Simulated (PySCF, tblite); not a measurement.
# C3H13Ge2NSi: geometry, infrared bands and NMR shifts

Aim: predict the infrared bands and NMR shifts of C3H13Ge2NSi (`C[NH][Ge@@H]1[CH2][SiH2][CH2][GeH2]1`).

The runs use tblite 0.8.0 and PySCF 2.14.0, with density-fitted response routines of our own; the level of theory stands in each step. All values are computed, except where a source is named. Atoms are numbered from 0 throughout.

## 1. The starting structure

20 atoms, charge 0, multiplicity 1; geometry from: force field or distance geometry start.

Bonds of the start (Å): C0–N1 1.46, N1–Ge2 1.87, Ge2–C3 1.93, C3–Si4 1.87, Si4–C5 1.88, C5–Ge6 1.95, Ge6–Ge2 2.39, C0–H7 1.12, C0–H8 1.11, C0–H9 1.10, N1–H10 1.04, Ge2–H11 1.55, C3–H12 1.13, C3–H13 1.12, Si4–H14 1.47, Si4–H15 1.47, C5–H16 1.10, C5–H17 1.11, Ge6–H18 1.55, Ge6–H19 1.54.

## 2. Optimising the geometry with GFN2-xTB

What the job is given:

```
{"job": {"kind": "relax", "xc": "GFN2-xTB", "basis": "xTB"}, "charge": 0, "multiplicity": 1}
C      2.832000     1.159300    -0.273800
N      2.135300    -0.113200    -0.127000
Ge     0.605200     0.135700     0.910700
C     -0.338000    -1.540700     1.116500
Si    -1.592000    -1.676000    -0.257600
C     -2.410000    -0.001900    -0.513600
Ge    -1.021200     1.354600    -0.347600
H      2.175600     1.907000    -0.780000
H      3.138000     1.552200     0.720300
H      3.733100     1.016300    -0.882100
H      1.823100    -0.432000    -1.066100
H      0.919400     0.797200     2.272000
H     -0.875500    -1.545900     2.107700
H      0.381400    -2.396400     1.081200
H     -0.879300    -2.018700    -1.498400
H     -2.600600    -2.700600     0.048500
H     -2.882900     0.058500    -1.506500
H     -3.165100     0.148600     0.283000
H     -1.540700     2.590200     0.440500
H     -0.442900     1.716400    -1.730600
```

Run with:

```sh
$ OMP_NUM_THREADS=1 python probes_run.py task.json out
```

The driver reads the jobs from task.json and runs them one after another.

**Question.** This job is followed by: GFN2-xTB harmonic vibrations, gas phase; GIAO PBE0/pcSseg-1 NMR shielding, non-relativistic, gas phase. What will the session give for the following? strongest single infrared mode (GFN2-xTB); zero-point energy (GFN2-xTB); 13C shifts against TMS (PBE0/pcSseg-1); 1H shifts against TMS (PBE0/pcSseg-1, means over atoms taken as alike); 15N shifts against NH3 (PBE0/pcSseg-1); 73Ge shifts against GeMe4 (PBE0/pcSseg-1); 29Si shifts against TMS (PBE0/pcSseg-1).

As calculated:

| quantity | value |
| --- | --- |
| strongest single infrared mode (GFN2-xTB) | 1897 cm⁻¹, 680 km/mol |
| zero-point energy (GFN2-xTB) | 89.6 kcal/mol |
| 13C shifts against TMS (PBE0/pcSseg-1) | 35.7, -3.8, -9.7 ppm |
| 1H shifts against TMS (PBE0/pcSseg-1, means over atoms taken as alike) | 5.30, 4.76, 4.08, 4.05, 3.90, 2.76, 0.37, 0.17, 0.06, -0.18, -0.74 ppm |
| 15N shifts against NH3 (PBE0/pcSseg-1) | 19.7 ppm |
| 73Ge shifts against GeMe4 (PBE0/pcSseg-1) | -19, -257 ppm |
| 29Si shifts against TMS (PBE0/pcSseg-1) | -33.6 ppm |

What this shows: Relaxing lowered the energy by 0.398 eV in 89 steps; the close pair that moved most is Ge2–C3, from 1.935 to 1.988 Å. All 54 modes are real, so the xTB geometry is a minimum. The strongest single mode, at 1897 cm⁻¹, moves mainly H18 and H19. Unscaled tight-binding wavenumbers are off by several per cent, some by more. Its intensities can rank the bands wrongly. C0 (methyl carbon bonded to N) lies farthest downfield among carbon, at 35.7 ppm; deshielded by the electronegative neighbour. At PBE0/pcSseg-1: Shielding is most anisotropic at Ge2 (span 265 ppm, paramagnetic term -1408 ppm). Spin-orbit coupling is left out, which matters for shieldings and couplings at and beside the heavy atoms.

Wall-clock, with 20 atoms in the input: PBE0/pcSseg-1 NMR shielding in PySCF, 1.9 min, on one thread of Arm Neoverse N1. Time covers all that its run computed. The hosts were shared with other jobs, which can slow a run.
